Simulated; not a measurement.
# Ag2B3: a trial structure relaxed

Aim: relax Ag2B3 from this start, tetradymite type (R-3m, No. 166), and see where it ends.

Computed with an electronic-structure code (DFT PBE, scalar-relativistic, plane waves, PAW, unless a step's input says otherwise).

## (1) The structure to begin with

Symmetry: R-3m, No. 166, trigonal system. Conventional cell: a = 3.092 Å, b = 3.092 Å, c = 21.502 Å, α = 90.00°, β = 90.00°, γ = 120.00°. Ag (site symmetry 3m) has 6 B at 2.17 to 2.29 Å as nearest neighbours. B (site symmetry -3m) is surrounded by 6 Ag at 2.29 Å. B (site symmetry 3m) has 3 Ag at 2.17 Å as nearest neighbours.

Structure file:

```
CELL_PARAMETERS angstrom
1.54615 0.89267 7.16721
-1.54615 0.89267 7.16721
0.00000 -1.78534 7.16721
ATOMIC_POSITIONS crystal
Ag 0.40000 0.40000 0.40000
Ag 0.60000 0.60000 0.60000
B 0.00000 0.00000 0.00000
B 0.20950 0.20950 0.20950
B 0.79050 0.79050 0.79050
```

## (2) Probe: one point at the start

Input file input.yaml:

```yaml
crystal:
  lattice:
    - [1.5461536217, 0.8926722097, 7.1672063316]
    - [-1.5461536217, 0.8926722097, 7.1672063316]
    - [0.0, -1.7853444193, 7.1672063316]
  atoms:
    - { symbol: Ag, position: [0.4, 0.4, 0.4] }
    - { symbol: Ag, position: [0.6, 0.6, 0.6] }
    - { symbol: B, position: [0.0, 0.0, 0.0] }
    - { symbol: B, position: [0.2095, 0.2095, 0.2095] }
    - { symbol: B, position: [0.7905, 0.7905, 0.7905] }
basis:
  ecutwfc: 420
kpoints:
  mp_grid: { grid: [6, 6, 6] }
hamiltonian:
  xc: pbe
scf:
  occupations: { method: gaussian, width: 0.1 }
  lower_state_search: "off"
output:
  forces: true
  stress: true
  eigenvalues: true
```

Started as:

```bash
dft run input.yaml --threads 1 --pin off --max-ram 2560MiB --backend cpu --events-out ev --progress --plain --runs-dir out
```

The log of the run, shortened:

```text
[...]
SCF converged after 7 iterations
Free energy (F): -15639.907681 eV
[...]
E sigma→0 (E₀):  -15639.900298 eV
Entropy (-TS):   -0.014766 eV (-2.953 meV/atom)
Fermi energy:    13.836200 eV
[...]
--- Forces (eV/Å), atoms counted from 1 ---
  atom   1  Ag     0.00000000    -0.00000000    -0.44716388
  atom   2  Ag     0.00000000     0.00000000     0.44716388
  atom   3  B     -0.00000000     0.00000000     0.00000000
  atom   4  B      0.00000000    -0.00000000    -2.49244867
  atom   5  B      0.00000000     0.00000000     2.49244867
[...]
--- Stress (GPa, compression-positive) ---
       11.740544       0.000000       0.000000
        0.000000      11.740544       0.000000
        0.000000       0.000000      13.016872
  P = ⅓ Tr σ = 12.1660 GPa (121.660 kbar)
--- Band table (eV; the first three rows and the last of 32) ---
[...]
```

It took 2.5 s on 1 thread of Arm Neoverse V2, shared host; peak memory 0.33 GiB.

Read-out: pressure 12.2 GPa, largest force 2.49 eV/Å, gap on this mesh none (metal). With stress or forces this large, a rough relaxation on a coarse mesh goes ahead of the careful one.

## (3) Rough relaxation on the coarse mesh

Edit input.yaml of step 2 so:

```diff
@@ -24 +24,6 @@
   eigenvalues: true
+relax:
+  adjacent_minimum: "off"
+  f_tol: 0.04
+  max_steps: 70
+  cell: { stress_tol: 0.4 }
```

Started as:

```bash
dft run input.yaml --threads 1 --pin off --max-ram 2560MiB --backend cpu --events-out ev --progress --plain --runs-dir out
```

The log of the run:

```text
Warning: RAYON_NUM_THREADS=1 ignored (pool sized by the plan → 1); use --threads N
basis.fft_grid_basis auto: the FFT boxes are laid along the combinations [[1, 0, -1], [0, 1, -1], [0, 0, 1]] of the cell's own vectors, 3.092, 3.092 and 7.386 Å long. The dense box has 24×24×50 points. Along the cell's own vectors, as sized, it would have 50×50×50, 4.34 times as many. Of the 12 symmetry operations that the crystal satisfies within crystal.symmetry.tolerance (time reversal apart; of a slab, those that keep its plane) the dense box along the cell's own vectors carries 12, and the one as laid loses 8 of those. basis.fft_grid_basis: typed keeps the cell's own vectors: state it where this run's energies or levels are differenced outside the engine with another run's, or held beside a run that keeps those vectors.
Engine: dft, aarch64-unknown-linux-gnu
Pseudopotentials: kind: paw
Pseudopotential: Ag, paw, valence charge 19, recommended cutoff 420 eV (normal), Ag.paw
Pseudopotential: B, paw, valence charge 3, recommended cutoff 420 eV (normal), B.paw
Functional definition: PBE
  parameter kappa = 0.804
  parameter beta = 0.06672455060314922
  exchange = pbe_x(kappa = kappa, mu = beta*pi^2/3)
  correlation = pbe_c(beta = beta)
Crystal: 5 atoms, lattice volume = 59.353 Å³
Basis set: ecut = 420 eV, 1163 PW (Γ), FFT grids on a1−a3, a2−a3, a3, exchange–correlation on 48×48×100 points (8 copies of the dense FFT grid, shifted against one another)
Bands: 29, of which v1, the nominal top of the filled ones, is band 24 counted from 1 (23 counted from 0)
Symmetry: 12 space group operations
Space group: R-3m (ITA 166), of the structure as read, at distance tolerance 3.9e-5 Å
k-points: 32 of 216
Non-local potential: Ag, projectors of the file, l = 0: 3, l = 1: 2, l = 2: 2, l = 3: 1
Non-local potential: B, projectors of the file, l = 0: 2, l = 1: 2, l = 2: 1
PAW form: soft (Blöchl's): semilocal exchange-correlation on the pseudo side does not see the compensation charge
PAW one-centre angular grid: Ag, 590 points (default); XC on 64 Gauss nodes
PAW one-centre angular grid: B, 110 points (default); XC on 64 Gauss nodes
Initial density: superposition of atomic densities (neutral atoms: chi_scale 0, normalization atom), corrected by the library's trained network
Initial wavefunctions: pseudopotential atomic-orbital guess
Functional: x = pbe(κ = 0.804, μ = 0.2195149727645171), c = pbe(β = 0.06672455060314922)
SCF iter   1: F=—  HF=-15639.914367 eV  |F-HF|=—  |Δ(HF+E_count)|=         —  Δρ=7.83e-3  dr2=4.44e-2  ethr=1.77e-3  ⟨swp⟩=5.4  Hψ=3325  notcnv=0
preconditioner: auto → Kerker (q_TF=auto, 2.624 Å⁻¹)  [metal: Δε(μ)=0.050 eV  Ē_g=8.329 eV  σ=0.100 eV  W_gap=0.26  n_scr=22 (ndim 8)  ℏωp=26.8 eV  f_vac=0.000  D(μ)=2.86/eV (n_scr^D=30)]
SCF iter   2: F=—  HF=-15639.908525 eV  |F-HF|=—  |Δ(HF+E_count)|=   5.84e-3  Δρ=3.10e-3  dr2=5.19e-3  ethr=9.45e-5  ⟨swp⟩=2.1  Hψ=1633  notcnv=0
SCF iter   3: F=—  HF=-15639.907875 eV  |F-HF|=—  |Δ(HF+E_count)|=   6.49e-4  Δρ=1.33e-3  dr2=1.27e-3  ethr=1.10e-5  ⟨swp⟩=1.3  Hψ=904  notcnv=0
SCF iter   4: F=—  HF=-15639.907683 eV  |F-HF|=—  |Δ(HF+E_count)|=   1.92e-4  Δρ=1.94e-4  dr2=3.03e-5  ethr=2.69e-6  ⟨swp⟩=2.0  Hψ=1132  notcnv=0
SCF iter   5: F=—  HF=-15639.907681 eV  |F-HF|=—  |Δ(HF+E_count)|=   2.32e-6  Δρ=6.62e-5  dr2=6.80e-6  ethr=6.44e-8  ⟨swp⟩=2.2  Hψ=1333  notcnv=0
SCF iter   6: F=—  HF=-15639.907680 eV  |F-HF|=—  |Δ(HF+E_count)|=   2.41e-7  Δρ=2.35e-5  dr2=3.54e-7  ethr=1.45e-8  ⟨swp⟩=1.2  Hψ=903  notcnv=0
SCF iter   7: F=-15639.907681 eV  HF=-15639.907681 eV  |F-HF|=1.16e-8  |Δ(HF+E_count)|=   3.75e-8  Δρ=7.97e-6  dr2=3.49e-8  ethr=2.13e-10  ⟨swp⟩=6.5  Hψ=3447  notcnv=0
SCF 1 converged in 7 iterations: F = -15639.907681 eV  dr2 = 3.49e-8
relax step   1: F+E_penalty+E_count = -15639.90768050 eV  Δ(F+E_penalty+E_count) = +0.000e0 eV  max|allowed force component| = 2.492e0 eV/Å  Δτ_max = 0.0000 Å  P = +12.166 GPa  Ω = 59.353 Å³  (7 SCF iters, dr2 threshold 1.00e-7 eV, accepted)
Crystal: 5 atoms, lattice volume = 59.932 Å³
Basis set: ecut = 420 eV, 1169 PW (Γ), FFT grids on a1−a3, a2−a3, a3, exchange–correlation on 48×48×100 points (8 copies of the dense FFT grid, shifted against one another)
Initial density: handed on by an earlier stage of this run
Initial wavefunctions: those handed on with the density
iter 1 solved again at ethr=6.26e-4 eV; its pass at ethr=3.10e-3 eV (dr2=2.94e-1 eV) is discarded
SCF iter   1: F=—  HF=-15641.060824 eV  |F-HF|=—  |Δ(HF+E_count)|=         —  Δρ=2.08e-2  dr2=2.95e-1  ethr=6.26e-4  ⟨swp⟩=1.0  Hψ=4611  notcnv=0
preconditioner: auto → Resta (q_TF=auto, 2.620 Å⁻¹)  ε∞=11.5  [insulator: Δε(μ)=0.150 eV  Ē_g=8.240 eV  σ=0.100 eV  W_gap=0.70  n_scr=22 (ndim 8)  ℏωp=26.7 eV  f_vac=0.000  D(μ)=1.17/eV (n_scr^D=4)  ε∞_Penn≈11.5]
SCF iter   2: F=—  HF=-15640.991666 eV  |F-HF|=—  |Δ(HF+E_count)|=   6.92e-2  Δρ=1.03e-2  dr2=7.54e-2  ethr=6.26e-4  ⟨swp⟩=2.9  Hψ=1535  notcnv=0
SCF iter   3: F=—  HF=-15640.969203 eV  |F-HF|=—  |Δ(HF+E_count)|=   2.25e-2  Δρ=3.65e-3  dr2=6.64e-3  ethr=1.60e-4  ⟨swp⟩=2.3  Hψ=1487  notcnv=0
SCF iter   4: F=—  HF=-15640.967765 eV  |F-HF|=—  |Δ(HF+E_count)|=   1.44e-3  Δρ=1.01e-3  dr2=5.67e-4  ethr=1.41e-5  ⟨swp⟩=2.2  Hψ=1565  notcnv=0  defer=1
SCF iter   5: F=—  HF=-15640.967740 eV  |F-HF|=—  |Δ(HF+E_count)|=   2.51e-5  Δρ=3.37e-4  dr2=9.86e-5  ethr=1.21e-6  ⟨swp⟩=2.3  Hψ=1375  notcnv=0  defer=1
SCF iter   6: F=—  HF=-15640.967734 eV  |F-HF|=—  |Δ(HF+E_count)|=   5.95e-6  Δρ=1.09e-4  dr2=4.60e-6  ethr=2.10e-7  ⟨swp⟩=1.9  Hψ=1080  notcnv=0  defer=1
SCF iter   7: F=-15640.967735 eV  HF=-15640.967735 eV  |F-HF|=9.74e-8  |Δ(HF+E_count)|=   1.19e-6  Δρ=1.92e-5  dr2=2.38e-7  ethr=1.06e-9  ⟨swp⟩=3.8  Hψ=3506  notcnv=0
SCF 2 converged in 7 iterations: F = -15640.967735 eV  dr2 = 2.38e-7
relax step   2: F+E_penalty+E_count = -15640.96773476 eV  Δ(F+E_penalty+E_count) = -1.060e0 eV  max|allowed force component| = 3.363e0 eV/Å  Δτ_max = 0.1947 Å  P = +2.755 GPa  Ω = 59.932 Å³  energy of the carried Pulay correction = -4.789e-4 eV  (7 SCF iters, dr2 threshold 5.00e-7 eV, accepted)
Crystal: 5 atoms, lattice volume = 58.912 Å³
Basis set: ecut = 420 eV, 1121 PW (Γ), FFT grids on a1−a3, a2−a3, a3, exchange–correlation on 48×48×100 points (8 copies of the dense FFT grid, shifted against one another)
iter 1 solved again at ethr=4.94e-4 eV; its pass at ethr=3.10e-3 eV (dr2=2.32e-1 eV) is discarded
SCF iter   1: F=—  HF=-15642.272119 eV  |F-HF|=—  |Δ(HF+E_count)|=         —  Δρ=1.65e-2  dr2=2.32e-1  ethr=4.94e-4  ⟨swp⟩=1.0  Hψ=4628  notcnv=0
preconditioner: auto → Kerker (q_TF=auto, 2.627 Å⁻¹)  [metal: Δε(μ)=0.019 eV  Ē_g=8.371 eV  σ=0.100 eV  W_gap=0.11  n_scr=22 (ndim 8)  ℏωp=26.9 eV  f_vac=0.000  D(μ)=2.93/eV (n_scr^D=30)]
SCF iter   2: F=—  HF=-15642.228527 eV  |F-HF|=—  |Δ(HF+E_count)|=   4.36e-2  Δρ=9.28e-3  dr2=6.75e-2  ethr=4.93e-4  ⟨swp⟩=1.9  Hψ=974  notcnv=0
SCF iter   3: F=—  HF=-15642.208142 eV  |F-HF|=—  |Δ(HF+E_count)|=   2.04e-2  Δρ=1.91e-3  dr2=3.12e-3  ethr=1.44e-4  ⟨swp⟩=2.1  Hψ=1491  notcnv=0
SCF iter   4: F=—  HF=-15642.207545 eV  |F-HF|=—  |Δ(HF+E_count)|=   5.98e-4  Δρ=4.95e-4  dr2=1.55e-4  ethr=6.63e-6  ⟨swp⟩=1.8  Hψ=1148  notcnv=0
SCF iter   5: F=—  HF=-15642.207547 eV  |F-HF|=—  |Δ(HF+E_count)|=   1.97e-6  Δρ=2.32e-4  dr2=3.37e-5  ethr=3.30e-7  ⟨swp⟩=2.1  Hψ=1374  notcnv=0
SCF iter   6: F=—  HF=-15642.207542 eV  |F-HF|=—  |Δ(HF+E_count)|=   4.40e-6  Δρ=1.12e-4  dr2=7.01e-6  ethr=7.18e-8  ⟨swp⟩=2.3  Hψ=1501  notcnv=0
SCF iter   7: F=—  HF=-15642.207541 eV  |F-HF|=—  |Δ(HF+E_count)|=   9.81e-7  Δρ=4.65e-5  dr2=1.27e-6  ethr=1.49e-8  ⟨swp⟩=2.1  Hψ=1385  notcnv=0
SCF iter   8: F=-15642.207541 eV  HF=-15642.207541 eV  |F-HF|=2.53e-8  |Δ(HF+E_count)|=   2.51e-7  Δρ=9.61e-6  dr2=6.21e-8  ethr=1.06e-9  ⟨swp⟩=4.9  Hψ=3256  notcnv=0
SCF 3 converged in 8 iterations: F = -15642.207541 eV  dr2 = 6.21e-8
relax step   3: F+E_penalty+E_count = -15642.20754107 eV  Δ(F+E_penalty+E_count) = -1.240e0 eV  max|allowed force component| = 3.246e0 eV/Å  Δτ_max = 0.1948 Å  P = -1.207 GPa  Ω = 58.912 Å³  energy of the carried Pulay correction = +3.689e-4 eV  (8 SCF iters, dr2 threshold 5.00e-7 eV, accepted)
[... 13 lines left out ...]
relax step   4: F+E_penalty+E_count = -15643.49895325 eV  Δ(F+E_penalty+E_count) = -1.291e0 eV  max|allowed force component| = 3.375e0 eV/Å  Δτ_max = 0.1971 Å  P = -1.783 GPa  Ω = 57.724 Å³  energy of the carried Pulay correction = +1.375e-3 eV  (9 SCF iters, dr2 threshold 5.00e-7 eV, accepted)
[... 14 lines left out ...]
relax step   5: F+E_penalty+E_count = -15644.49162305 eV  Δ(F+E_penalty+E_count) = -9.927e-1 eV  max|allowed force component| = 1.588e0 eV/Å  Δτ_max = 0.1974 Å  P = +1.985 GPa  Ω = 56.557 Å³  energy of the carried Pulay correction = +2.384e-3 eV  (9 SCF iters, dr2 threshold 5.00e-7 eV, accepted)
[... 13 lines left out ...]
relax step   6: F+E_penalty+E_count = -15644.72894224 eV  Δ(F+E_penalty+E_count) = -2.373e-1 eV  max|allowed force component| = 7.058e-1 eV/Å  Δτ_max = 0.1955 Å  P = +3.298 GPa  Ω = 57.556 Å³  energy of the carried Pulay correction = +1.519e-3 eV  (7 SCF iters, dr2 threshold 5.00e-7 eV, accepted)
[... 10 lines left out ...]
relax step   7: F+E_penalty+E_count = -15644.83226522 eV  Δ(F+E_penalty+E_count) = -1.033e-1 eV  max|allowed force component| = 2.935e-2 eV/Å  Δτ_max = 0.0901 Å  P = +1.132 GPa  Ω = 57.487 Å³  energy of the carried Pulay correction = +1.579e-3 eV  (6 SCF iters, dr2 threshold 5.00e-7 eV, accepted)
[... 9 lines left out ...]
relax step   8: F+E_penalty+E_count = -15644.83399584 eV  Δ(F+E_penalty+E_count) = -1.731e-3 eV  max|allowed force component| = 1.857e-2 eV/Å  Δτ_max = 0.0016 Å  P = +0.657 GPa  Ω = 57.708 Å³  energy of the carried Pulay correction = +1.389e-3 eV  (5 SCF iters, dr2 threshold 5.00e-7 eV, accepted)
[... 9 lines left out ...]
relax step   9: F+E_penalty+E_count = -15644.83443320 eV  Δ(F+E_penalty+E_count) = -4.374e-4 eV  max|allowed force component| = 1.568e-3 eV/Å  Δτ_max = 0.0011 Å  P = +0.023 GPa  Ω = 57.979 Å³  energy of the carried Pulay correction = +1.157e-3 eV  (5 SCF iters, dr2 threshold 5.00e-7 eV, accepted)
Basis set: ecut = 420 eV, 1099 PW (Γ), FFT grids on a1−a3, a2−a3, a3, exchange–correlation on 48×48×108 points (8 copies of the dense FFT grid, shifted against one another)
Initial wavefunctions: pseudopotential atomic-orbital guess (no wavefunctions were taken with the density)
iter 1 solved again at ethr=1.20e-8 eV; its pass at ethr=3.10e-3 eV (dr2=5.66e-6 eV) is discarded
SCF iter   1: F=—  HF=-15644.833505 eV  |F-HF|=—  |Δ(HF+E_count)|=         —  Δρ=1.33e-4  dr2=1.48e-6  ethr=1.20e-8  ⟨swp⟩=3.4  Hψ=5824  notcnv=0
preconditioner: auto → Resta (q_TF=auto, 2.634 Å⁻¹)  ε∞=10.1  [insulator: Δε(μ)=0.257 eV  Ē_g=8.992 eV  σ=0.100 eV  W_gap=0.68  n_scr=18 (ndim 8)  ℏωp=27.2 eV  f_vac=0.000  D(μ)=1.39/eV (n_scr^D=4)  ε∞_Penn≈10.1]
SCF iter   2: F=—  HF=-15644.833513 eV  |F-HF|=—  |Δ(HF+E_count)|=   7.59e-6  Δρ=6.84e-5  dr2=3.80e-7  ethr=3.14e-9  ⟨swp⟩=2.8  Hψ=1728  notcnv=0
SCF iter   3: F=—  HF=-15644.833515 eV  |F-HF|=—  |Δ(HF+E_count)|=   1.58e-6  Δρ=1.46e-5  dr2=3.32e-8  ethr=8.09e-10  ⟨swp⟩=2.0  Hψ=1414  notcnv=0
SCF iter   4: F=-15644.833515 eV  HF=-15644.833515 eV  |F-HF|=4.49e-10  |Δ(HF+E_count)|=   5.56e-8  Δρ=1.96e-6  dr2=1.24e-9  ethr=6.81e-12  ⟨swp⟩=2.7  Hψ=3409  notcnv=0
SCF 10 converged in 4 iterations: F = -15644.833515 eV  dr2 = 1.24e-9
relax step  10: F+E_penalty+E_count = -15644.83351460 eV  Δ(F+E_penalty+E_count) = +9.186e-4 eV  max|allowed force component| = 1.668e-3 eV/Å  Δτ_max = 0.0000 Å  P = +0.028 GPa  Ω = 57.979 Å³  stress off target by 4.83e-2 GPa  SCF on the basis re-selected at this cell (its energy is not comparable with the rows above)  (4 SCF iters)
basis re-selected at this cell: Δ(F+E_penalty+E_count) = +9.186e-4 eV, ΔP = +0.005 GPa vs the last step (what re-selecting the basis moved, of the pressure what is left beyond the Pulay correction that the steps carried, after the strain that the cell walked since its last selection, with what the two solves' SCF thresholds leave and, on support functions, any second-order correction that the steps lacked; it is no measure of the basis error at this ecutwfc). The dense FFT grid was sized anew with the basis: this SCF ran on 24×24×54 points, the steps before it on 24×24×50, so part of this shift can come from that change (see relax.cell in the input reference). This SCF's stress stands 4.83e-2 GPa from its target on what of the cell is left free (relax.cell.stress_tol is 4.00e-1 GPa) and its largest allowed force component is 1.67e-3 eV/Å (relax.f_tol is 4.00e-2 eV/Å): within both
SCF converged after 4 iterations
Free energy (F): -15644.833515 eV
Harris-Foulkes:  -15644.833515 eV  (|F-HF|=4.49e-10)
Internal energy: -15644.826578 eV  (E = F + TS)
E sigma→0 (E₀):  -15644.830046 eV
Entropy (-TS):   -0.006937 eV (-1.387 meV/atom)
Fermi energy:    13.611364 eV
--- Per-component energies (eV) ---
  E_band       = -548.493618
  E_kinetic    = 1186.074565
  E_local      = -5539.186002  (includes V_loc(G=0)·N_el)
  E_nonlocal   = 196.420456
  E_hartree    = 2507.469095
  E_xc         = -462.935174
  E_vxc        = -580.164207  (∫ρ·V_xc dr)
  E_paw        = -8037.138375  (= ΣΔE_a)
  E_vpaw       = -826.575946  (= ΣTr[D̂ρ^β])
  E_aug_tail   = 0.000613  (compensation charges beyond the density's cutoff)
  E_ewald      = -5495.531754
  E_smearing   = -0.006937  (= −TS)
  E_closure    = 0.000000  (closes the sum)
  Σ components = -15644.833515   (vs F -15644.833515, Δ=0.00e0)
--- Forces (eV/Å), atoms counted from 1 ---
  atom   1  Ag    -0.00000000     0.00000000     0.00166818
  atom   2  Ag     0.00000000    -0.00000000    -0.00166818
  atom   3  B      0.00000000     0.00000000     0.00000000
  atom   4  B      0.00000000     0.00000000     0.00051071
  atom   5  B     -0.00000000    -0.00000000    -0.00051071
  max |Σ_I F_I| component: 1.08e-19 eV/Å
--- Stress (GPa, compression-positive) ---
        0.018505      -0.000000       0.000000
       -0.000000       0.018505       0.000000
        0.000000       0.000000       0.048308
  P = ⅓ Tr σ = 0.0284 GPa (0.284 kbar)
--- Band table (eV; the first three rows and the last of 32) ---
  k-point 0: bands = ["-78.7993", "-78.7990", "-42.2760", "-42.2693", "-42.2241", "-42.2241", "-42.2237", "-42.2237", "2.0008", "4.1846", "6.2511", "7.8608", "8.4455", "8.4455", "8.6041", "8.6041", "8.6147", "9.3061", "9.3061", "9.3341", "9.3341", "12.3182", "14.9602", "14.9602", "16.7584", "18.4277", "18.4277", "22.0470", "22.0470"]
  k-point 1: bands = ["-78.7977", "-78.7975", "-42.2733", "-42.2673", "-42.2434", "-42.2429", "-42.2291", "-42.2286", "2.5046", "4.4919", "6.8807", "8.0141", "8.2758", "8.3369", "8.4450", "8.6890", "8.9169", "9.1817", "9.1827", "9.3102", "9.4228", "13.1413", "13.3075", "14.1712", "17.0653", "17.2647", "18.0771", "21.6611", "21.8259"]
  k-point 2: bands = ["-78.7946", "-78.7945", "-42.2819", "-42.2814", "-42.2674", "-42.2636", "-42.2391", "-42.2383", "3.9145", "5.2109", "7.3384", "7.5012", "7.9679", "8.4876", "8.7270", "8.8898", "9.0896", "9.2184", "9.6244", "9.6320", "9.9721", "11.1664", "13.1183", "14.0382", "15.3853", "17.2770", "18.0849", "18.5155", "20.7981"]
  k-point 31: bands = ["-78.7993", "-78.7990", "-42.2757", "-42.2695", "-42.2241", "-42.2241", "-42.2237", "-42.2237", "2.1778", "3.6034", "7.0302", "7.7484", "8.4203", "8.4203", "8.6357", "8.6357", "8.9382", "9.2674", "9.2674", "9.3683", "9.3683", "11.0349", "14.9487", "14.9487", "18.4795", "18.4795", "18.7382", "20.9370", "21.9137"]
--- Relaxed structure (9 steps of the walk, 9 accepted, 1 SCFs on fresh bases) ---
  F+E_penalty+E_count = -15644.83351460 eV   max|allowed force component| = 1.668e-3 eV/Å   (the final SCF, on the basis selected at the relaxed cell)
  cell:  # Å, volume = 57.9790 Å³
    - [1.5049217248411733, 0.868866962963552, 7.390137930502107]
    - [-1.5049217248411733, 0.868866962963552, 7.390137930502107]
    - [-1.1710629512070987e-34, -1.7377339258755493, 7.390137930508168]
  atoms:
    - { symbol: Ag, position: [0.40438893837886886, 0.40438893837886886, 0.4043889383788689] }
    - { symbol: Ag, position: [0.5956110616211312, 0.5956110616211312, 0.5956110616211313] }
    - { symbol: B, position: [2.6220589706267904e-19, 2.622058970626789e-19, 2.6220589707567805e-19] }
    - { symbol: B, position: [0.16680400725477093, 0.16680400725477093, 0.16680400725477085] }
    - { symbol: B, position: [0.833195992745229, 0.833195992745229, 0.8331959927452292] }
```

It took 30 s on 1 thread of Arm Neoverse V2, shared host; peak memory 0.34 GiB.

Step by step:

| step | E - E(step 1) (eV/cell) | largest force component (eV/Å) | pressure (GPa) | volume (Å³) |
| --- | --- | --- | --- | --- |
| 1 | 0.0000 | 2.4924 | 12.17 | 59.35 |
| 2 | -1.0601 | 3.3629 | 2.75 | 59.93 |
| 3 | -2.2999 | 3.2464 | -1.21 | 58.91 |
| 4 | -3.5913 | 3.3748 | -1.78 | 57.72 |
| 5 | -4.5839 | 1.5882 | 1.98 | 56.56 |
| 6 | -4.8213 | 0.7058 | 3.30 | 57.56 |
| 7 | -4.9246 | 0.0294 | 1.13 | 57.49 |
| 8 | -4.9263 | 0.0186 | 0.66 | 57.71 |
| 9 | -4.9268 | 0.0016 | 0.02 | 57.98 |
| 10 | -4.9258 | 0.0017 | 0.03 | 57.98 |

Step 1 is the start. Step 10 repeats the geometry before it on a plane-wave basis chosen anew for that cell, so its energy need not be comparable with the rows above.

Lengths and angles in the start's conventional setting:

|  | before | after | change |
| --- | --- | --- | --- |
| a (Å) | 3.092 | 3.010 | -2.7 % |
| b (Å) | 3.092 | 3.010 | -2.7 % |
| c (Å) | 21.502 | 22.170 | +3.1 % |
| volume (Å³/atom) | 11.87 | 11.60 | -2.3 % |
| shortest distance (Å) | 2.168 | 1.738 | -19.8 % |
| space group (0.01 Å) | R-3m | R-3m | same |

The run keeps the 12 symmetry operations of the start, so it could not have lowered the symmetry.

(Continued in part 2 of 2.)
